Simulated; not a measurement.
# Ga2AsN: optical response, part 2 of 3

The task, for Ga2AsN: relax the cell, relax to small forces and stress, compute the optical spectrum and derive Seebeck coefficients and conductivity over τ.

DFT PBE, scalar-relativistic, plane waves, PAW. This is a trial structure built by rule; it need not be a known or stable form of this composition.

## (4) Relaxing cell and atoms

input.yaml reads:

```yaml
crystal:
  lattice:
    - [1.8154370131, 1.0481430482, 6.0893256432]
    - [-1.8154370131, 1.0481430482, 6.0893256432]
    - [0.0, -2.0962860964, 6.0893256432]
  atoms:
    - { symbol: Ga, position: [-0.0166073619, -0.0166073619, -0.0166073619] }
    - { symbol: Ga, position: [0.5135466461, 0.5135466461, 0.5135466461] }
    - { symbol: As, position: [0.3772557693, 0.3772557693, 0.3772557693] }
    - { symbol: "N", position: [0.8758049465, 0.8758049465, 0.8758049465] }
basis:
  ecutwfc: 420
kpoints:
  mp_grid: { grid: [12, 12, 12] }
hamiltonian:
  xc: pbe
scf:
  occupations: { method: gaussian, width: 0.1 }
output:
  forces: true
  stress: true
  eigenvalues: true
relax:
  adjacent_minimum: "off"
  f_tol: 0.005
  max_steps: 80
  cell: { stress_tol: 0.05 }
```

Command:

```console
$ dft run input.yaml --threads 2 --pin off --max-ram 6144MiB --backend cpu --events-out ev --progress --plain --runs-dir out
```

Standard output:

```text
Warning: RAYON_NUM_THREADS=2 ignored (pool sized by the plan → 2); use --threads N
basis.fft_grid_basis auto: the FFT boxes are laid along the combinations [[1, 0, -1], [0, 1, -1], [0, 0, 1]] of the cell's own vectors, 3.631, 3.631 and 6.440 Å long. The dense box has 25×25×45 points. Along the cell's own vectors, as sized, it would have 45×45×45, 3.24 times as many. Of the 6 symmetry operations that the crystal satisfies within crystal.symmetry.tolerance (time reversal apart; of a slab, those that keep its plane) the dense box along the cell's own vectors carries 6, and the one as laid loses 4 of those. basis.fft_grid_basis: typed keeps the cell's own vectors: state it where this run's energies or levels are differenced outside the engine with another run's, or held beside a run that keeps those vectors.
Engine: dft, x86_64-unknown-linux-gnu
Pseudopotentials: kind: paw
Pseudopotential: Ga, paw, valence charge 13, recommended cutoff 420 eV (normal), Ga.paw
Pseudopotential: As, paw, valence charge 15, recommended cutoff 420 eV (normal), As.paw
Pseudopotential: N, paw, valence charge 5, recommended cutoff 420 eV (normal), N.paw
Functional definition: PBE
  parameter kappa = 0.804
  parameter beta = 0.06672455060314922
  exchange = pbe_x(kappa = kappa, mu = beta*pi^2/3)
  correlation = pbe_c(beta = beta)
Crystal: 4 atoms, lattice volume = 69.522 Å³
Basis set: ecut = 420 eV, 1341 PW (Γ), FFT grids on a1−a3, a2−a3, a3, exchange–correlation on 50×50×90 points (8 copies of the dense FFT grid, shifted against one another)
Bands: 28, of which v1, the nominal top of the filled ones, is band 23 counted from 1 (22 counted from 0)
Symmetry: 6 space group operations
Space group: R3m (ITA 160), of the structure as read, at distance tolerance 4.1e-5 Å
k-points: 189 of 1728 (time reversal used)
Non-local potential: Ga, projectors of the file, l = 0: 2, l = 1: 2, l = 2: 3, l = 3: 1
Non-local potential: As, projectors of the file, l = 0: 2, l = 1: 2, l = 2: 3, l = 3: 1
Non-local potential: N, projectors of the file, l = 0: 2, l = 1: 2, l = 2: 1
PAW form: soft (Blöchl's): semilocal exchange-correlation on the pseudo side does not see the compensation charge
PAW one-centre angular grid: Ga, 590 points (default); XC on 64 Gauss nodes
PAW one-centre angular grid: As, 590 points (default); XC on 64 Gauss nodes
PAW one-centre angular grid: N, 110 points (default); XC on 64 Gauss nodes
Initial density: superposition of atomic densities (neutral atoms: chi_scale 0, normalization atom), corrected by the library's trained network
Initial wavefunctions: pseudopotential atomic-orbital guess
Functional: x = pbe(κ = 0.804, μ = 0.2195149727645171), c = pbe(β = 0.06672455060314922)
SCF iter   1: F=—  HF=-12806.365526 eV  |F-HF|=—  |Δ(HF+E_count)|=         —  Δρ=3.20e-3  dr2=1.02e-2  ethr=1.77e-3  ⟨swp⟩=5.4  Hψ=23383  notcnv=0
preconditioner: auto → Kerker (q_TF=auto, 2.547 Å⁻¹)  [metal: Δε(μ)=0.012 eV  Ē_g=14.963 eV  σ=0.100 eV  W_gap=0.07  n_scr=22 (ndim 8)  ℏωp=26.7 eV  f_vac=0.035  D(μ)=0.35/eV (n_scr^D=0)]
SCF iter   2: F=—  HF=-12806.363946 eV  |F-HF|=—  |Δ(HF+E_count)|=   1.58e-3  Δρ=1.29e-3  dr2=1.25e-3  ethr=2.22e-5  ⟨swp⟩=1.6  Hψ=7038  notcnv=0
SCF iter   3: F=—  HF=-12806.363961 eV  |F-HF|=—  |Δ(HF+E_count)|=   1.43e-5  Δρ=6.94e-4  dr2=6.85e-4  ethr=2.71e-6  ⟨swp⟩=1.0  Hψ=5142  notcnv=0
SCF iter   4: F=—  HF=-12806.363940 eV  |F-HF|=—  |Δ(HF+E_count)|=   2.02e-5  Δρ=2.49e-4  dr2=1.48e-4  ethr=1.49e-6  ⟨swp⟩=2.8  Hψ=8333  notcnv=0
SCF iter   5: F=—  HF=-12806.363915 eV  |F-HF|=—  |Δ(HF+E_count)|=   2.55e-5  Δρ=1.55e-4  dr2=4.48e-5  ethr=3.22e-7  ⟨swp⟩=2.7  Hψ=10303  notcnv=0
SCF iter   6: F=—  HF=-12806.363909 eV  |F-HF|=—  |Δ(HF+E_count)|=   6.37e-6  Δρ=5.85e-5  dr2=4.48e-6  ethr=9.73e-8  ⟨swp⟩=2.0  Hψ=8356  notcnv=0
SCF iter   7: F=—  HF=-12806.363908 eV  |F-HF|=—  |Δ(HF+E_count)|=   1.04e-6  Δρ=3.27e-5  dr2=1.18e-6  ethr=9.74e-9  ⟨swp⟩=2.0  Hψ=9484  notcnv=0
SCF iter   8: F=—  HF=-12806.363908 eV  |F-HF|=—  |Δ(HF+E_count)|=   3.43e-7  Δρ=1.10e-5  dr2=2.02e-7  ethr=2.55e-9  ⟨swp⟩=2.0  Hψ=9484  notcnv=0
SCF iter   9: F=-12806.363908 eV  HF=-12806.363908 eV  |F-HF|=2.52e-8  |Δ(HF+E_count)|=   1.03e-7  Δρ=5.37e-6  dr2=2.66e-8  ethr=2.17e-10  ⟨swp⟩=6.6  Hψ=21530  notcnv=0
SCF 1 converged in 9 iterations: F = -12806.363908 eV  dr2 = 2.66e-8
relax step   1: F+E_penalty+E_count = -12806.36390798 eV  Δ(F+E_penalty+E_count) = +0.000e0 eV  max|allowed force component| = 3.465e-2 eV/Å  Δτ_max = 0.0000 Å  P = -0.015 GPa  Ω = 69.522 Å³  (9 SCF iters, dr2 threshold 1.00e-7 eV, accepted)
Crystal: 4 atoms, lattice volume = 69.525 Å³
Initial density: handed on by an earlier stage of this run
Initial wavefunctions: those handed on with the density
iter 1 solved again at ethr=7.59e-8 eV; its pass at ethr=3.10e-3 eV (dr2=3.49e-5 eV) is discarded
SCF iter   1: F=—  HF=-12806.363983 eV  |F-HF|=—  |Δ(HF+E_count)|=         —  Δρ=3.32e-4  dr2=3.63e-5  ethr=7.59e-8  ⟨swp⟩=2.3  Hψ=22182  notcnv=0
preconditioner: auto → Kerker (q_TF=auto, 2.547 Å⁻¹)  [metal: Δε(μ)=0.053 eV  Ē_g=14.959 eV  σ=0.100 eV  W_gap=0.29  n_scr=22 (ndim 8)  ℏωp=26.7 eV  f_vac=0.036  D(μ)=0.32/eV (n_scr^D=0)]
SCF iter   2: F=—  HF=-12806.363976 eV  |F-HF|=—  |Δ(HF+E_count)|=   6.95e-6  Δρ=1.71e-4  dr2=1.24e-5  ethr=7.59e-8  ⟨swp⟩=1.0  Hψ=5292  notcnv=0
SCF iter   3: F=—  HF=-12806.363974 eV  |F-HF|=—  |Δ(HF+E_count)|=   1.81e-6  Δρ=3.03e-5  dr2=1.44e-6  ethr=2.69e-8  ⟨swp⟩=2.6  Hψ=8855  notcnv=0
SCF iter   4: F=—  HF=-12806.363974 eV  |F-HF|=—  |Δ(HF+E_count)|=   1.64e-7  Δρ=1.66e-5  dr2=6.37e-7  ethr=3.13e-9  ⟨swp⟩=2.0  Hψ=8761  notcnv=0
SCF iter   5: F=—  HF=-12806.363974 eV  |F-HF|=—  |Δ(HF+E_count)|=   1.43e-7  Δρ=6.44e-6  dr2=1.25e-7  ethr=1.39e-9  ⟨swp⟩=2.3  Hψ=8365  notcnv=0
SCF iter   6: F=-12806.363974 eV  HF=-12806.363974 eV  |F-HF|=3.02e-8  |Δ(HF+E_count)|=   5.09e-9  Δρ=5.62e-6  dr2=2.83e-8  ethr=1.63e-10  ⟨swp⟩=4.1  Hψ=18363  notcnv=0
SCF 2 converged in 6 iterations: F = -12806.363974 eV  dr2 = 2.83e-8
relax step   2: F+E_penalty+E_count = -12806.36397392 eV  Δ(F+E_penalty+E_count) = -6.594e-5 eV  max|allowed force component| = 6.651e-3 eV/Å  Δτ_max = 0.0027 Å  P = +0.000 GPa  Ω = 69.525 Å³  energy of the carried Pulay correction = -3.196e-6 eV  (6 SCF iters, dr2 threshold 7.50e-8 eV, accepted)
Crystal: 4 atoms, lattice volume = 69.527 Å³
iter 1 solved again at ethr=4.28e-9 eV; its pass at ethr=3.10e-3 eV (dr2=1.97e-6 eV) is discarded
SCF iter   1: F=—  HF=-12806.363985 eV  |F-HF|=—  |Δ(HF+E_count)|=         —  Δρ=8.09e-5  dr2=2.30e-6  ethr=4.28e-9  ⟨swp⟩=2.2  Hψ=24980  notcnv=0
preconditioner: auto → Kerker (q_TF=auto, 2.547 Å⁻¹)  [metal: Δε(μ)=0.052 eV  Ē_g=14.960 eV  σ=0.100 eV  W_gap=0.28  n_scr=22 (ndim 8)  ℏωp=26.7 eV  f_vac=0.036  D(μ)=0.32/eV (n_scr^D=0)]
SCF iter   2: F=—  HF=-12806.363984 eV  |F-HF|=—  |Δ(HF+E_count)|=   1.07e-6  Δρ=4.13e-5  dr2=7.35e-7  ethr=4.28e-9  ⟨swp⟩=2.0  Hψ=5875  notcnv=0
SCF iter   3: F=—  HF=-12806.363984 eV  |F-HF|=—  |Δ(HF+E_count)|=   9.11e-8  Δρ=1.48e-5  dr2=1.97e-7  ethr=1.60e-9  ⟨swp⟩=2.2  Hψ=7676  notcnv=0
SCF iter   4: F=—  HF=-12806.363984 eV  |F-HF|=—  |Δ(HF+E_count)|=   3.33e-8  Δρ=5.21e-6  dr2=3.90e-8  ethr=4.27e-10  ⟨swp⟩=2.0  Hψ=7609  notcnv=0
SCF iter   5: F=—  HF=-12806.363984 eV  |F-HF|=—  |Δ(HF+E_count)|=   2.10e-9  Δρ=3.21e-6  dr2=1.07e-8  ethr=8.47e-11  ⟨swp⟩=2.0  Hψ=8681  notcnv=0
SCF iter   6: F=-12806.363984 eV  HF=-12806.363984 eV  |F-HF|=8.00e-10  |Δ(HF+E_count)|=   3.28e-9  Δρ=1.18e-6  dr2=2.32e-9  ethr=1.52e-11  ⟨swp⟩=4.1  Hψ=18251  notcnv=0
SCF 3 converged in 6 iterations: F = -12806.363984 eV  dr2 = 2.32e-9
relax step   3: F+E_penalty+E_count = -12806.36398398 eV  Δ(F+E_penalty+E_count) = -1.006e-5 eV  max|allowed force component| = 9.699e-4 eV/Å  Δτ_max = 0.0005 Å  P = +0.003 GPa  Ω = 69.527 Å³  energy of the carried Pulay correction = -5.137e-6 eV  (6 SCF iters, dr2 threshold 6.98e-9 eV, accepted)
Initial wavefunctions: pseudopotential atomic-orbital guess (no wavefunctions were taken with the density)
iter 1 solved again at ethr=1.19e-8 eV; its pass at ethr=3.10e-3 eV (dr2=5.45e-6 eV) is discarded
SCF iter   1: F=—  HF=-12806.363927 eV  |F-HF|=—  |Δ(HF+E_count)|=         —  Δρ=7.21e-5  dr2=7.63e-8  ethr=1.19e-8  ⟨swp⟩=2.3  Hψ=34922  notcnv=0
SCF iter   2: F=—  HF=-12806.363970 eV  |F-HF|=—  |Δ(HF+E_count)|=   4.32e-5  Δρ=3.66e-5  dr2=2.05e-8  ethr=1.66e-10  ⟨swp⟩=2.0  Hψ=7376  notcnv=0
SCF iter   3: F=—  HF=-12806.363985 eV  |F-HF|=—  |Δ(HF+E_count)|=   1.56e-5  Δρ=7.57e-7  dr2=7.84e-10  ethr=4.46e-11  ⟨swp⟩=2.0  Hψ=6550  notcnv=0
SCF iter   4: F=—  HF=-12806.363985 eV  |F-HF|=—  |Δ(HF+E_count)|=  9.28e-10  Δρ=3.71e-7  dr2=3.85e-10  ethr=1.70e-12  ⟨swp⟩=2.0  Hψ=9249  notcnv=0
SCF iter   5: F=—  HF=-12806.363985 eV  |F-HF|=—  |Δ(HF+E_count)|=  1.55e-10  Δρ=2.66e-7  dr2=9.52e-11  ethr=1.00e-12  ⟨swp⟩=2.0  Hψ=7537  notcnv=0
SCF iter   6: F=-12806.363985 eV  HF=-12806.363985 eV  |F-HF|=0.00e0  |Δ(HF+E_count)|=  2.18e-11  Δρ=1.19e-7  dr2=1.56e-11  ethr=1.00e-12  ⟨swp⟩=4.2  Hψ=18445  notcnv=0
SCF 4 converged in 6 iterations: F = -12806.363985 eV  dr2 = 1.56e-11
relax step   4: F+E_penalty+E_count = -12806.36398542 eV  Δ(F+E_penalty+E_count) = -1.443e-6 eV  max|allowed force component| = 9.725e-4 eV/Å  Δτ_max = 0.0000 Å  P = +0.003 GPa  Ω = 69.527 Å³  stress off target by 6.94e-3 GPa  SCF on the basis re-selected at this cell (its energy is not comparable with the rows above)  (6 SCF iters)
basis re-selected at this cell: Δ(F+E_penalty+E_count) = -1.443e-6 eV, ΔP = -0.000 GPa vs the last step (what re-selecting the basis moved, of the pressure what is left beyond the Pulay correction that the steps carried, after the strain that the cell walked since its last selection, with what the two solves' SCF thresholds leave and, on support functions, any second-order correction that the steps lacked; it is no measure of the basis error at this ecutwfc). This SCF's stress stands 6.94e-3 GPa from its target on what of the cell is left free (relax.cell.stress_tol is 5.00e-2 GPa) and its largest allowed force component is 9.73e-4 eV/Å (relax.f_tol is 5.00e-3 eV/Å): within both
SCF converged after 6 iterations
Free energy (F): -12806.363985 eV
Harris-Foulkes:  -12806.363985 eV  (|F-HF|=0.00e0)
Internal energy: -12806.362377 eV  (E = F + TS)
E sigma→0 (E₀):  -12806.363181 eV
Entropy (-TS):   -0.001609 eV (-0.402 meV/atom)
Fermi energy:    9.273580 eV
--- Per-component energies (eV) ---
  E_band       = -332.974338
  E_kinetic    = 461.204285
  E_local      = -5929.270968  (includes V_loc(G=0)·N_el)
  E_nonlocal   = 227.602893
  E_hartree    = 2896.069474
  E_xc         = -275.948334
  E_vxc        = -269.749979  (∫ρ·V_xc dr)
  E_paw        = -5943.074994  (= ΣΔE_a)
  E_vpaw       = -614.899362  (= ΣTr[D̂ρ^β])
  E_aug_tail   = -0.000182  (compensation charges beyond the density's cutoff)
  E_ewald      = -4242.944551
  E_smearing   = -0.001609  (= −TS)
  E_closure    = -0.000000  (closes the sum)
  Σ components = -12806.363985   (vs F -12806.363985, Δ=0.00e0)
--- Forces (eV/Å), atoms counted from 1 ---
  atom   1  Ga     0.00000000    -0.00000000     0.00036810
  atom   2  Ga     0.00000000     0.00000000    -0.00041690
  atom   3  As    -0.00000000     0.00000000     0.00097209
  atom   4  N      0.00000000    -0.00000000    -0.00092499
  max |Σ_I F_I| component: 1.70e-6 eV/Å
--- Stress (GPa, compression-positive) ---
        0.000403       0.000000      -0.000000
        0.000000       0.000403      -0.000000
       -0.000000      -0.000000       0.006939
  P = ⅓ Tr σ = 0.0026 GPa (0.026 kbar)
--- Band table (eV; the first three rows and the last of 189) ---
  k-point 0: bands = ["-26.0199", "-26.0139", "-26.0139", "-25.9901", "-25.9901", "-6.9184", "-6.2647", "-6.2647", "-6.2053", "-6.2053", "-6.1810", "-5.7398", "-5.7398", "-5.6156", "-5.6156", "-5.3884", "-3.1408", "1.6637", "6.4655", "6.4655", "7.3488", "7.7590", "9.6935", "9.6935", "12.5462", "14.3069", "14.3903", "14.3903"]
  k-point 1: bands = ["-26.0197", "-26.0140", "-26.0139", "-25.9901", "-25.9898", "-6.9131", "-6.2837", "-6.2617", "-6.2071", "-6.2039", "-6.1406", "-5.7512", "-5.7359", "-5.6207", "-5.6161", "-5.3433", "-3.0704", "1.7376", "5.8167", "6.3937", "7.5487", "7.9954", "9.0121", "9.4882", "13.0496", "14.0962", "14.4016", "14.6101"]
  k-point 2: bands = ["-26.0193", "-26.0143", "-26.0139", "-25.9901", "-25.9890", "-6.9022", "-6.3030", "-6.2545", "-6.2119", "-6.1988", "-6.0646", "-5.7789", "-5.7255", "-5.6317", "-5.6174", "-5.2123", "-2.8649", "1.9406", "4.8973", "6.2077", "7.1680", "7.4088", "9.0183", "9.2020", "13.0071", "13.6482", "14.2302", "15.0214"]
  k-point 188: bands = ["-26.0199", "-26.0139", "-26.0139", "-25.9901", "-25.9901", "-6.9102", "-6.2635", "-6.2635", "-6.2045", "-6.2045", "-6.1411", "-5.7414", "-5.7414", "-5.6163", "-5.6163", "-5.2346", "-3.6886", "3.7682", "4.2107", "6.4973", "6.4973", "9.2629", "9.5337", "9.5337", "12.5865", "12.9698", "14.6616", "14.6616"]
--- Relaxed structure (3 steps of the walk, 3 accepted, 1 SCFs on fresh bases) ---
  F+E_penalty+E_count = -12806.36398542 eV   max|allowed force component| = 9.725e-4 eV/Å   (the final SCF, on the basis selected at the relaxed cell)
  cell:  # Å, volume = 69.5266 Å³
    - [1.8157011189906702, 1.0482955298171683, 6.087958260142009]
    - [-1.8157011189906702, 1.0482955298171683, 6.087958260142009]
    - [2.505323523582834e-34, -2.096591059634336, 6.087958260142009]
  atoms:
    - { symbol: Ga, position: [-0.01648628589868867, -0.01648628589868867, -0.016486285898688665] }
    - { symbol: Ga, position: [0.5134160120490857, 0.5134160120490857, 0.5134160120490857] }
    - { symbol: As, position: [0.3772035315980889, 0.3772035315980889, 0.3772035315980889] }
    - { symbol: N, position: [0.8758667422515142, 0.8758667422515142, 0.8758667422515141] }
```

It took 72 s on 2 threads of Intel Xeon Platinum 8488C (Sapphire Rapids), shared host; peak memory 0.64 GiB.

Step by step:

| step | energy from step 1 (eV/cell) | largest force component (eV/Å) | pressure (GPa) | volume (Å³) |
| --- | --- | --- | --- | --- |
| 1 | 0.0000 | 0.0347 | -0.02 | 69.52 |
| 2 | -0.0001 | 0.0067 | 0.00 | 69.52 |
| 3 | -0.0001 | 0.0010 | 0.00 | 69.53 |
| 4 | -0.0001 | 0.0010 | 0.00 | 69.53 |

Step 1 is the start. Step 4 repeats the geometry before it on a plane-wave basis chosen anew for that cell, so its energy need not be comparable with the rows above.

Lengths and angles in the start's conventional setting:

|  | before | after | change |
| --- | --- | --- | --- |
| a (Å) | 3.631 | 3.631 | 0.0 % |
| b (Å) | 3.631 | 3.631 | 0.0 % |
| c (Å) | 18.268 | 18.264 | 0.0 % |
| volume (Å³/atom) | 17.38 | 17.38 | 0.0 % |
| shortest distance (Å) | 1.965 | 1.966 | 0.0 % |
| space group (0.01 Å) | R3m | R3m | same |

Forces and stress were held to the start's 6 operations: a distortion of lower symmetry was not tested.

It is a trial structure (swap of N by As on half of its sites in GaN), so another structure or a mixture of phases may lie lower.

(Continued in part 3 of 3.)
